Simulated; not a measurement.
# RbBaCl3: a trial structure relaxed

Where does RbBaCl3 go from the start given, hexagonal perovskite (2H) type (P6_3/mmc, No. 194)?

Program: an electronic-structure code. Level of theory: DFT PBE, scalar-relativistic, plane waves, PAW. These are calculated values, not measurements.

**1. The starting structure**

It takes space group P6_3/mmc (No. 194, hexagonal). Conventional cell: a = 7.546 Å, b = 7.546 Å, c = 6.447 Å, α = 90.00°, β = 90.00°, γ = 120.00°. Rb (site symmetry -6m2) has 12 Cl at 3.78 to 4.05 Å in its first shell of neighbours. Ba (site symmetry -3m) has 6 Cl at 2.50 Å in its first shell of neighbours. Around Cl (site symmetry mm2) lie 2 Ba at 2.50 Å.

Structure file:

```cif
data_structure
_symmetry_space_group_name_H-M 'P6_3/mmc'
_symmetry_Int_Tables_number 194
_cell_length_a 7.5457
_cell_length_b 7.5457
_cell_length_c 6.4467
_cell_angle_alpha 90.000
_cell_angle_beta 90.000
_cell_angle_gamma 120.000
_cell_volume 317.88
loop_
_atom_site_label
_atom_site_type_symbol
_atom_site_symmetry_multiplicity
_atom_site_Wyckoff_symbol
_atom_site_fract_x
_atom_site_fract_y
_atom_site_fract_z
_atom_site_occupancy
Rb1 Rb 2 d 0.33333 0.66667 0.75000 1
Ba1 Ba 2 a 0.00000 0.00000 0.50000 1
Cl1 Cl 6 h 0.14600 0.29200 0.25000 1
```

**2. Probe: one point at the start**

File input.yaml:

```yaml
crystal:
  lattice:
    - [7.5456748745, 0.0, 0.0]
    - [-3.7728374372, 6.53474613, 0.0]
    - [0.0, 0.0, 6.4466600615]
  atoms:
    - { symbol: Rb, position: [0.3333333333, 0.6666666667, 0.75] }
    - { symbol: Rb, position: [0.6666666667, 0.3333333333, 0.25] }
    - { symbol: Ba, position: [0.0, 0.0, 0.5] }
    - { symbol: Ba, position: [0.0, 0.0, 0.0] }
    - { symbol: Cl, position: [0.146, 0.2919999999, 0.25] }
    - { symbol: Cl, position: [0.854, 0.146, 0.75] }
    - { symbol: Cl, position: [0.854, 0.7080000001, 0.75] }
    - { symbol: Cl, position: [0.146, 0.854, 0.25] }
    - { symbol: Cl, position: [0.7080000001, 0.854, 0.25] }
    - { symbol: Cl, position: [0.2919999999, 0.146, 0.75] }
basis:
  ecutwfc: 420
kpoints:
  mp_grid: { grid: [3, 3, 4] }
hamiltonian:
  xc: pbe
scf:
  occupations: { method: gaussian, width: 0.1 }
  lower_state_search: "off"
output:
  forces: true
  stress: true
  eigenvalues: true
```

Command:

```
$ dft run input.yaml --threads 1 --pin off --max-ram 2560MiB --backend cpu --events-out ev --progress --plain --runs-dir out
```

Output, shortened:

```text
[...]
SCF converged after 6 iterations
Free energy (F): -24920.613644 eV
[...]
E sigma→0 (E₀):  -24920.613644 eV
Fermi energy:    5.657315 eV
[...]
--- Forces (eV/Å), atoms counted from 1 ---
  atom   1  Rb     0.00000000     0.00000000     0.00000000
  atom   2  Rb    -0.00000000    -0.00000000    -0.00000000
  atom   3  Ba    -0.00000000     0.00000000    -0.00000000
  atom   4  Ba    -0.00000000     0.00000000    -0.00000000
  atom   5  Cl     0.00000000     7.17787333    -0.00000000
  atom   6  Cl    -6.21622065     3.58893667    -0.00000000
  atom   7  Cl    -0.00000000    -7.17787333     0.00000000
  atom   8  Cl     6.21622065    -3.58893667     0.00000000
[...]
--- Stress (GPa, compression-positive) ---
       19.940299       0.000000       0.000000
       -0.000000      19.940299       0.000000
        0.000000       0.000000      31.849993
  P = ⅓ Tr σ = 23.9102 GPa (239.102 kbar)
--- Band table (eV; the first three rows and the last of 9) ---
[...]
```

Run time: 9.2 s. Hardware: 1 thread of AMD EPYC 7R43 (Zen 3), shared host; peak memory 0.58 GiB.

From the probe: pressure 23.9 GPa, largest force 7.18 eV/Å, gap on this mesh 3.32 eV. With stress or forces this large, a rough relaxation on a coarse mesh goes ahead of the careful one.

**3. A loose first relaxation**

Edit input.yaml of step 2 so:

```diff
@@ -29 +29,6 @@
   eigenvalues: true
+relax:
+  adjacent_minimum: "off"
+  f_tol: 0.04
+  max_steps: 70
+  cell: { stress_tol: 0.4 }
```

Command:

```
$ dft run input.yaml --threads 1 --pin off --max-ram 2560MiB --backend cpu --events-out ev --progress --plain --runs-dir out
```

Output:

```text
Warning: RAYON_NUM_THREADS=1 ignored (pool sized by the plan → 1); use --threads N
Engine: dft, x86_64-unknown-linux-gnu
Pseudopotentials: kind: paw
Pseudopotential: Rb, paw, valence charge 9, recommended cutoff 420 eV (normal), Rb.paw
Pseudopotential: Ba, paw, valence charge 10, recommended cutoff 420 eV (normal), Ba.paw
Pseudopotential: Cl, paw, valence charge 7, recommended cutoff 420 eV (normal), Cl.paw
Functional definition: PBE
  parameter kappa = 0.804
  parameter beta = 0.06672455060314922
  exchange = pbe_x(kappa = kappa, mu = beta*pi^2/3)
  correlation = pbe_c(beta = beta)
Crystal: 10 atoms, lattice volume = 317.879 Å³
Basis set: ecut = 420 eV, 6249 PW (Γ), exchange–correlation on 108×108×90 points (8 copies of the dense FFT grid, shifted against one another)
Bands: 50, of which v1, the nominal top of the filled ones, is band 40 counted from 1 (39 counted from 0)
Symmetry: 24 space group operations
Space group: P63/mmc (ITA 194), of the structure as read, at distance tolerance 6.8e-5 Å
k-points: 9 of 36
Non-local potential: Rb, projectors of the file, l = 0: 3, l = 1: 2, l = 2: 2
Non-local potential: Ba, projectors of the file, l = 0: 3, l = 1: 2, l = 2: 2, l = 3: 2
Non-local potential: Cl, projectors of the file, l = 0: 2, l = 1: 2, l = 2: 2
PAW form: soft (Blöchl's): semilocal exchange-correlation on the pseudo side does not see the compensation charge
PAW one-centre angular grid: Rb, 110 points (default); XC on 64 Gauss nodes
PAW one-centre angular grid: Ba, 194 points (default); XC on 64 Gauss nodes
PAW one-centre angular grid: Cl, 110 points (default); XC on 64 Gauss nodes
Initial density: superposition of atomic densities (neutral atoms: chi_scale 0, normalization atom), corrected by the library's trained network
Initial wavefunctions: pseudopotential atomic-orbital guess
Functional: x = pbe(κ = 0.804, μ = 0.2195149727645171), c = pbe(β = 0.06672455060314922)
SCF iter   1: F=—  HF=-24920.617212 eV  |F-HF|=—  |Δ(HF+E_count)|=         —  Δρ=1.43e-3  dr2=7.66e-3  ethr=1.77e-3  ⟨swp⟩=13.2  Hψ=2767  notcnv=0
preconditioner: auto → Resta (q_TF=auto, 2.168 Å⁻¹)  ε∞=3.0  [insulator: Δε(μ)=3.329 eV  Ē_g=12.525 eV  σ=0.100 eV  W_gap=1.00  n_scr=58 (ndim 8)  ℏωp=17.7 eV  f_vac=0.122  D(μ)=0.00/eV (n_scr^D=0)  ε∞_Penn≈3.0]
SCF iter   2: F=—  HF=-24920.612748 eV  |F-HF|=—  |Δ(HF+E_count)|=   4.46e-3  Δρ=7.31e-4  dr2=1.19e-3  ethr=9.57e-6  ⟨swp⟩=2.3  Hψ=815  notcnv=0
SCF iter   3: F=—  HF=-24920.613556 eV  |F-HF|=—  |Δ(HF+E_count)|=   8.08e-4  Δρ=2.34e-4  dr2=1.76e-4  ethr=1.48e-6  ⟨swp⟩=2.3  Hψ=710  notcnv=0
SCF iter   4: F=—  HF=-24920.613742 eV  |F-HF|=—  |Δ(HF+E_count)|=   1.86e-4  Δρ=4.49e-5  dr2=8.68e-6  ethr=2.20e-7  ⟨swp⟩=2.0  Hψ=704  notcnv=0
SCF iter   5: F=—  HF=-24920.613644 eV  |F-HF|=—  |Δ(HF+E_count)|=   9.80e-5  Δρ=1.31e-5  dr2=8.65e-7  ethr=1.09e-8  ⟨swp⟩=2.7  Hψ=764  notcnv=0
SCF iter   6: F=-24920.613644 eV  HF=-24920.613644 eV  |F-HF|=1.37e-8  |Δ(HF+E_count)|=   7.60e-7  Δρ=2.86e-6  dr2=4.93e-8  ethr=1.25e-10  ⟨swp⟩=12.3  Hψ=2522  notcnv=0
SCF 1 converged in 6 iterations: F = -24920.613644 eV  dr2 = 4.93e-8
relax step   1: F+E_penalty+E_count = -24920.61364447 eV  Δ(F+E_penalty+E_count) = +0.000e0 eV  max|allowed force component| = 7.178e0 eV/Å  Δτ_max = 0.0000 Å  P = +23.910 GPa  Ω = 317.879 Å³  (6 SCF iters, dr2 threshold 1.00e-7 eV, accepted)
Crystal: 10 atoms, lattice volume = 343.944 Å³
Basis set: ecut = 420 eV, 6641 PW (Γ), exchange–correlation on 108×108×90 points (8 copies of the dense FFT grid, shifted against one another)
Initial density: handed on by an earlier stage of this run
Initial wavefunctions: those handed on with the density
iter 1 solved again at ethr=4.33e-4 eV; its pass at ethr=3.10e-3 eV (dr2=3.46e-1 eV) is discarded
SCF iter   1: F=—  HF=-24929.219497 eV  |F-HF|=—  |Δ(HF+E_count)|=         —  Δρ=6.39e-3  dr2=3.49e-1  ethr=4.33e-4  ⟨swp⟩=1.1  Hψ=2595  notcnv=0
preconditioner: auto → Resta (q_TF=auto, 2.140 Å⁻¹)  ε∞=2.9  [insulator: Δε(μ)=4.120 eV  Ē_g=12.361 eV  σ=0.100 eV  W_gap=1.00  n_scr=70 (ndim 8)  ℏωp=17.0 eV  f_vac=0.123  D(μ)=0.00/eV (n_scr^D=0)  ε∞_Penn≈2.9]
SCF iter   2: F=—  HF=-24929.107086 eV  |F-HF|=—  |Δ(HF+E_count)|=   1.12e-1  Δρ=3.04e-3  dr2=5.90e-2  ethr=4.33e-4  ⟨swp⟩=3.8  Hψ=802  notcnv=0
SCF iter   3: F=—  HF=-24929.086768 eV  |F-HF|=—  |Δ(HF+E_count)|=   2.03e-2  Δρ=8.45e-4  dr2=3.18e-3  ethr=7.38e-5  ⟨swp⟩=3.1  Hψ=1052  notcnv=0  defer=2
SCF iter   4: F=—  HF=-24929.086724 eV  |F-HF|=—  |Δ(HF+E_count)|=   4.41e-5  Δρ=2.00e-4  dr2=2.15e-4  ethr=3.97e-6  ⟨swp⟩=2.7  Hψ=801  notcnv=0  defer=2
SCF iter   5: F=—  HF=-24929.086761 eV  |F-HF|=—  |Δ(HF+E_count)|=   3.67e-5  Δρ=4.56e-5  dr2=1.46e-5  ethr=2.69e-7  ⟨swp⟩=2.6  Hψ=770  notcnv=0  defer=2
SCF iter   6: F=—  HF=-24929.086777 eV  |F-HF|=—  |Δ(HF+E_count)|=   1.66e-5  Δρ=1.62e-5  dr2=1.30e-6  ethr=1.83e-8  ⟨swp⟩=2.0  Hψ=735  notcnv=0  defer=2
SCF iter   7: F=-24929.086778 eV  HF=-24929.086778 eV  |F-HF|=7.98e-8  |Δ(HF+E_count)|=   7.75e-7  Δρ=3.48e-6  dr2=6.38e-8  ethr=1.25e-9  ⟨swp⟩=10.9  Hψ=2571  notcnv=0
SCF 2 converged in 7 iterations: F = -24929.086778 eV  dr2 = 6.38e-8
relax step   2: F+E_penalty+E_count = -24929.08677804 eV  Δ(F+E_penalty+E_count) = -8.473e0 eV  max|allowed force component| = 2.818e0 eV/Å  Δτ_max = 0.1950 Å  P = +9.640 GPa  Ω = 343.944 Å³  energy of the carried Pulay correction = -5.764e-4 eV  (7 SCF iters, dr2 threshold 1.00e-6 eV, accepted)
Crystal: 10 atoms, lattice volume = 380.535 Å³
Basis set: ecut = 420 eV, 7433 PW (Γ), exchange–correlation on 108×108×90 points (8 copies of the dense FFT grid, shifted against one another)
iter 1 solved again at ethr=5.54e-4 eV; its pass at ethr=3.10e-3 eV (dr2=4.43e-1 eV) is discarded
SCF iter   1: F=—  HF=-24931.630871 eV  |F-HF|=—  |Δ(HF+E_count)|=         —  Δρ=5.11e-3  dr2=4.64e-1  ethr=5.54e-4  ⟨swp⟩=1.7  Hψ=2454  notcnv=0
preconditioner: auto → Resta (q_TF=auto, 2.104 Å⁻¹)  ε∞=2.8  [insulator: Δε(μ)=4.376 eV  Ē_g=12.161 eV  σ=0.100 eV  W_gap=1.00  n_scr=70 (ndim 8)  ℏωp=16.2 eV  f_vac=0.154  D(μ)=0.00/eV (n_scr^D=0)  ε∞_Penn≈2.8]
SCF iter   2: F=—  HF=-24931.492153 eV  |F-HF|=—  |Δ(HF+E_count)|=   1.39e-1  Δρ=2.17e-3  dr2=5.68e-2  ethr=5.54e-4  ⟨swp⟩=3.9  Hψ=971  notcnv=0
SCF iter   3: F=—  HF=-24931.472985 eV  |F-HF|=—  |Δ(HF+E_count)|=   1.92e-2  Δρ=8.34e-4  dr2=4.75e-3  ethr=7.10e-5  ⟨swp⟩=2.8  Hψ=869  notcnv=0
SCF iter   4: F=—  HF=-24931.472599 eV  |F-HF|=—  |Δ(HF+E_count)|=   3.85e-4  Δρ=1.87e-4  dr2=1.82e-4  ethr=5.94e-6  ⟨swp⟩=2.8  Hψ=843  notcnv=0
SCF iter   5: F=—  HF=-24931.472678 eV  |F-HF|=—  |Δ(HF+E_count)|=   7.83e-5  Δρ=4.14e-5  dr2=9.51e-6  ethr=2.27e-7  ⟨swp⟩=2.1  Hψ=789  notcnv=0
SCF iter   6: F=—  HF=-24931.472687 eV  |F-HF|=—  |Δ(HF+E_count)|=   9.41e-6  Δρ=1.28e-5  dr2=1.26e-6  ethr=1.25e-9  ⟨swp⟩=12.7  Hψ=3180  notcnv=0
SCF iter   7: F=-24931.472688 eV  HF=-24931.472688 eV  |F-HF|=5.53e-8  |Δ(HF+E_count)|=   1.20e-6  Δρ=3.45e-6  dr2=8.31e-8  ethr=1.25e-9  ⟨swp⟩=8.3  Hψ=2159  notcnv=0
SCF 3 converged in 7 iterations: F = -24931.472688 eV  dr2 = 8.31e-8
relax step   3: F+E_penalty+E_count = -24931.47268818 eV  Δ(F+E_penalty+E_count) = -2.386e0 eV  max|allowed force component| = 9.648e-1 eV/Å  Δτ_max = 0.0815 Å  P = +3.373 GPa  Ω = 380.535 Å³  energy of the carried Pulay correction = -1.313e-3 eV  (7 SCF iters, dr2 threshold 1.00e-6 eV, accepted)
[... 11 lines left out ...]
relax step   4: F+E_penalty+E_count = -24932.06872610 eV  Δ(F+E_penalty+E_count) = -5.960e-1 eV  max|allowed force component| = 3.090e-1 eV/Å  Δτ_max = 0.0360 Å  P = +1.248 GPa  Ω = 400.713 Å³  energy of the carried Pulay correction = -1.688e-3 eV  (6 SCF iters, dr2 threshold 1.00e-6 eV, accepted)
[... 11 lines left out ...]
relax step   5: F+E_penalty+E_count = -24932.27569438 eV  Δ(F+E_penalty+E_count) = -2.070e-1 eV  max|allowed force component| = 4.697e-2 eV/Å  Δτ_max = 0.0078 Å  P = +0.314 GPa  Ω = 413.848 Å³  energy of the carried Pulay correction = -1.921e-3 eV  (6 SCF iters, dr2 threshold 1.00e-6 eV, accepted)
[... 11 lines left out ...]
relax step   6: F+E_penalty+E_count = -24932.35675694 eV  Δ(F+E_penalty+E_count) = -8.106e-2 eV  max|allowed force component| = 7.763e-2 eV/Å  Δτ_max = 0.0284 Å  P = +0.136 GPa  Ω = 420.485 Å³  energy of the carried Pulay correction = -2.036e-3 eV  (6 SCF iters, dr2 threshold 1.00e-6 eV, accepted)
[... 10 lines left out ...]
relax step   7: F+E_penalty+E_count = -24932.36703093 eV  Δ(F+E_penalty+E_count) = -1.027e-2 eV  max|allowed force component| = 6.303e-3 eV/Å  Δτ_max = 0.0057 Å  P = -0.154 GPa  Ω = 423.567 Å³  energy of the carried Pulay correction = -2.088e-3 eV  (5 SCF iters, dr2 threshold 5.03e-7 eV, accepted)
Basis set: ecut = 420 eV, 8241 PW (Γ), exchange–correlation on 108×108×108 points (8 copies of the dense FFT grid, shifted against one another)
Initial wavefunctions: pseudopotential atomic-orbital guess (no wavefunctions were taken with the density)
iter 1 solved again at ethr=3.50e-7 eV; its pass at ethr=3.10e-3 eV (dr2=2.80e-4 eV) is discarded
SCF iter   1: F=—  HF=-24932.403445 eV  |F-HF|=—  |Δ(HF+E_count)|=         —  Δρ=5.72e-4  dr2=2.04e-4  ethr=3.50e-7  ⟨swp⟩=3.8  Hψ=3705  notcnv=0
preconditioner: auto → Resta (q_TF=auto, 2.067 Å⁻¹)  ε∞=2.7  [insulator: Δε(μ)=4.106 eV  Ē_g=11.824 eV  σ=0.100 eV  W_gap=1.00  n_scr=70 (ndim 8)  ℏωp=15.3 eV  f_vac=0.187  D(μ)=0.00/eV (n_scr^D=0)  ε∞_Penn≈2.7]
SCF iter   2: F=—  HF=-24932.405057 eV  |F-HF|=—  |Δ(HF+E_count)|=   1.61e-3  Δρ=2.98e-4  dr2=5.32e-5  ethr=2.55e-7  ⟨swp⟩=2.2  Hψ=607  notcnv=0
SCF iter   3: F=—  HF=-24932.405621 eV  |F-HF|=—  |Δ(HF+E_count)|=   5.65e-4  Δρ=9.75e-6  dr2=2.61e-7  ethr=6.66e-8  ⟨swp⟩=2.0  Hψ=762  notcnv=0
SCF iter   4: F=—  HF=-24932.405955 eV  |F-HF|=—  |Δ(HF+E_count)|=   3.34e-4  Δρ=3.08e-6  dr2=2.08e-8  ethr=3.26e-10  ⟨swp⟩=2.0  Hψ=792  notcnv=0
SCF iter   5: F=-24932.405955 eV  HF=-24932.405955 eV  |F-HF|=1.90e-9  |Δ(HF+E_count)|=   3.16e-8  Δρ=7.63e-7  dr2=1.92e-9  ethr=8.00e-12  ⟨swp⟩=9.7  Hψ=2163  notcnv=0
SCF 8 converged in 5 iterations: F = -24932.405955 eV  dr2 = 1.92e-9
relax step   8: F+E_penalty+E_count = -24932.40595521 eV  Δ(F+E_penalty+E_count) = -3.892e-2 eV  max|allowed force component| = 6.856e-3 eV/Å  Δτ_max = 0.0000 Å  P = -0.035 GPa  Ω = 423.567 Å³  stress off target by 1.89e-1 GPa  SCF on the basis re-selected at this cell (its energy is not comparable with the rows above)  (5 SCF iters)
basis re-selected at this cell: Δ(F+E_penalty+E_count) = -3.892e-2 eV, ΔP = +0.118 GPa vs the last step (what re-selecting the basis moved, of the pressure what is left beyond the Pulay correction that the steps carried, after the strain that the cell walked since its last selection, with what the two solves' SCF thresholds leave and, on support functions, any second-order correction that the steps lacked; it is no measure of the basis error at this ecutwfc). The dense FFT grid was sized anew with the basis: this SCF ran on 54×54×54 points, the steps before it on 54×54×45, so part of this shift can come from that change (see relax.cell in the input reference). This SCF's stress stands 1.89e-1 GPa from its target on what of the cell is left free (relax.cell.stress_tol is 4.00e-1 GPa) and its largest allowed force component is 6.86e-3 eV/Å (relax.f_tol is 4.00e-2 eV/Å): within both
SCF converged after 5 iterations
Free energy (F): -24932.405955 eV
Harris-Foulkes:  -24932.405955 eV  (|F-HF|=1.90e-9)
Internal energy: -24932.405955 eV  (E = F + TS)
E sigma→0 (E₀):  -24932.405955 eV
Fermi energy:    2.668815 eV
--- Per-component energies (eV) ---
  E_band       = -559.393369
  E_kinetic    = 1689.479760
  E_local      = -4097.633215  (includes V_loc(G=0)·N_el)
  E_nonlocal   = 630.081956
  E_hartree    = 1313.209748
  E_xc         = -1243.449421
  E_vxc        = -1281.129756  (∫ρ·V_xc dr)
  E_paw        = -19643.304723  (= ΣΔE_a)
  E_vpaw       = -126.612392  (= ΣTr[D̂ρ^β])
  E_aug_tail   = 0.000534  (compensation charges beyond the density's cutoff)
  E_ewald      = -3580.790594
  E_smearing   = -0.000000  (= −TS)
  E_closure    = 0.000000  (closes the sum)
  Σ components = -24932.405955   (vs F -24932.405955, Δ=0.00e0)
--- Forces (eV/Å), atoms counted from 1 ---
  atom   1  Rb    -0.00000000     0.00000000     0.00000000
  atom   2  Rb     0.00000000    -0.00000000    -0.00000000
  atom   3  Ba    -0.00000000    -0.00000000     0.00000000
  atom   4  Ba    -0.00000000    -0.00000000     0.00000000
  atom   5  Cl    -0.00000000    -0.00685641    -0.00000000
  atom   6  Cl     0.00593782    -0.00342820    -0.00000000
  atom   7  Cl     0.00000000     0.00685641     0.00000000
  atom   8  Cl    -0.00593782     0.00342820     0.00000000
  atom   9  Cl     0.00593782     0.00342820    -0.00000000
  atom  10  Cl    -0.00593782    -0.00342820     0.00000000
  max |Σ_I F_I| component: 3.47e-18 eV/Å
--- Stress (GPa, compression-positive) ---
       -0.147534       0.000000      -0.000000
        0.000000      -0.147534       0.000000
       -0.000000       0.000000       0.188608
  P = ⅓ Tr σ = -0.0355 GPa (-0.355 kbar)
--- Band table (eV; the first three rows and the last of 9) ---
  k-point 0: bands = ["-24.8143", "-24.8140", "-24.3288", "-24.2675", "-12.1972", "-11.9247", "-11.9247", "-11.7703", "-11.6611", "-11.6611", "-9.5861", "-9.5861", "-9.3724", "-9.3018", "-9.2338", "-9.2338", "-8.8961", "-8.8887", "-8.8515", "-8.8515", "-8.8436", "-8.8436", "-0.9407", "-0.5928", "-0.5700", "-0.5700", "-0.2923", "-0.2923", "-0.1597", "-0.1597", "-0.1037", "0.1652", "0.1652", "0.1801", "0.2977", "0.2977", "0.3970", "0.5222", "0.6149", "0.6149", "4.7208", "5.9795", "6.4537", "6.4537", "6.5434", "6.6576", "6.6576", "7.7908", "7.7908", "7.7932"]
  k-point 1: bands = ["-24.8142", "-24.8141", "-24.3199", "-24.2766", "-12.1353", "-11.8904", "-11.8904", "-11.8333", "-11.7049", "-11.7049", "-9.5295", "-9.5295", "-9.3674", "-9.3178", "-9.2813", "-9.2813", "-8.8938", "-8.8890", "-8.8503", "-8.8503", "-8.8447", "-8.8447", "-0.8257", "-0.5552", "-0.5123", "-0.5123", "-0.2692", "-0.2692", "-0.2129", "-0.2129", "-0.1541", "0.0040", "0.0040", "0.0641", "0.4148", "0.4440", "0.4440", "0.5033", "0.6075", "0.6075", "5.0055", "6.2465", "6.3167", "6.5021", "6.5021", "6.6790", "6.6790", "7.5667", "7.5667", "7.6164"]
  k-point 2: bands = ["-24.8141", "-24.8141", "-24.2984", "-24.2984", "-11.9848", "-11.9848", "-11.8022", "-11.8022", "-11.8022", "-11.8022", "-9.4010", "-9.4010", "-9.4010", "-9.4010", "-9.3480", "-9.3480", "-8.8903", "-8.8903", "-8.8474", "-8.8474", "-8.8474", "-8.8474", "-0.6023", "-0.6023", "-0.3699", "-0.3699", "-0.3699", "-0.3699", "-0.1618", "-0.1618", "-0.1618", "-0.1618", "-0.1391", "-0.1391", "0.4585", "0.4585", "0.5650", "0.5650", "0.5650", "0.5650", "5.6776", "5.6776", "6.6216", "6.6216", "6.6216", "6.6216", "6.9622", "6.9622", "7.4294", "7.4294"]
  k-point 8: bands = ["-24.8141", "-24.8141", "-24.2984", "-24.2984", "-11.9258", "-11.9258", "-11.8739", "-11.8739", "-11.8028", "-11.8028", "-9.4102", "-9.4102", "-9.3984", "-9.3984", "-9.3291", "-9.3291", "-8.8914", "-8.8914", "-8.8391", "-8.8391", "-8.8375", "-8.8375", "-0.4879", "-0.4879", "-0.4061", "-0.4061", "-0.3009", "-0.3009", "-0.2202", "-0.2202", "-0.0695", "-0.0695", "0.0359", "0.0359", "0.2364", "0.2364", "0.3131", "0.3131", "0.3781", "0.3781", "6.5258", "6.5258", "6.5957", "6.5957", "6.6086", "6.6086", "6.8054", "6.8054", "7.3679", "7.3679"]
--- Relaxed structure (7 steps of the walk, 7 accepted, 1 SCFs on fresh bases) ---
  F+E_penalty+E_count = -24932.40595521 eV   max|allowed force component| = 6.856e-3 eV/Å   (the final SCF, on the basis selected at the relaxed cell)
  cell:  # Å, volume = 423.5668 Å³
    - [7.802543286517254, -2.985023691595295e-11, 2.839161634857987e-34]
    - [-3.9012716432327763, 6.757200700266592, 1.3333135790342106e-33]
    - [4.608720813769263e-33, 1.6979497734939386e-33, 8.033761878785684]
  atoms:
    - { symbol: Rb, position: [0.3333333333333333, 0.6666666666666667, 0.7500000000000001] }
    - { symbol: Rb, position: [0.6666666666666667, 0.33333333333333337, 0.25] }
    - { symbol: Ba, position: [8.074791806012154e-19, -8.627498581452302e-20, 0.5] }
    - { symbol: Ba, position: [8.074791806012155e-19, -8.627498581452432e-20, 6.316040945101849e-34] }
    - { symbol: Cl, position: [0.1687677542539449, 0.3375355085078898, 0.25] }
    - { symbol: Cl, position: [0.8312322457460553, 0.168767754253945, 0.7500000000000001] }
    - { symbol: Cl, position: [0.831232245746055, 0.66246449149211, 0.7500000000000001] }
    - { symbol: Cl, position: [0.16876775425394486, 0.831232245746055, 0.25] }
    - { symbol: Cl, position: [0.6624644914921101, 0.8312322457460553, 0.25] }
    - { symbol: Cl, position: [0.3375355085078899, 0.16876775425394488, 0.7500000000000001] }
```

Wall time 95 s (1 thread of AMD EPYC 7R43 (Zen 3), shared host); peak memory 0.68 GiB.

Relaxation path:

```
step  energy from step 1 (eV/cell)  largest force component (eV/Å)  pressure (GPa)  volume (Å³)
   1                        0.0000                          7.1779           23.91       317.88
   2                       -8.4731                          2.8183            9.64       343.94
   3                      -10.8590                          0.9648            3.37       380.54
   4                      -11.4551                          0.3090            1.25       400.71
   5                      -11.6620                          0.0470            0.31       413.85
   6                      -11.7431                          0.0776            0.14       420.49
   7                      -11.7534                          0.0063           -0.15       423.57
   8                      -11.7923                          0.0069           -0.04       423.57
```

Step 1 is the start. Step 8 repeats the geometry before it on a plane-wave basis chosen anew for that cell, so its energy need not be comparable with the rows above.

|  | before | after | change |
| --- | --- | --- | --- |
| a (Å) | 7.546 | 7.803 | +3.4 % |
| b (Å) | 7.546 | 7.803 | +3.4 % |
| c (Å) | 6.447 | 8.034 | +24.6 % |
| volume (Å³/atom) | 31.79 | 42.36 | +33.2 % |
| shortest distance (Å) | 2.498 | 3.039 | +21.7 % |
| space group (0.01 Å) | P6_3/mmc | P6_3/mmc | same |

The run keeps the 24 symmetry operations of the start, so it could not have lowered the symmetry.

[end of part 1 of 2]
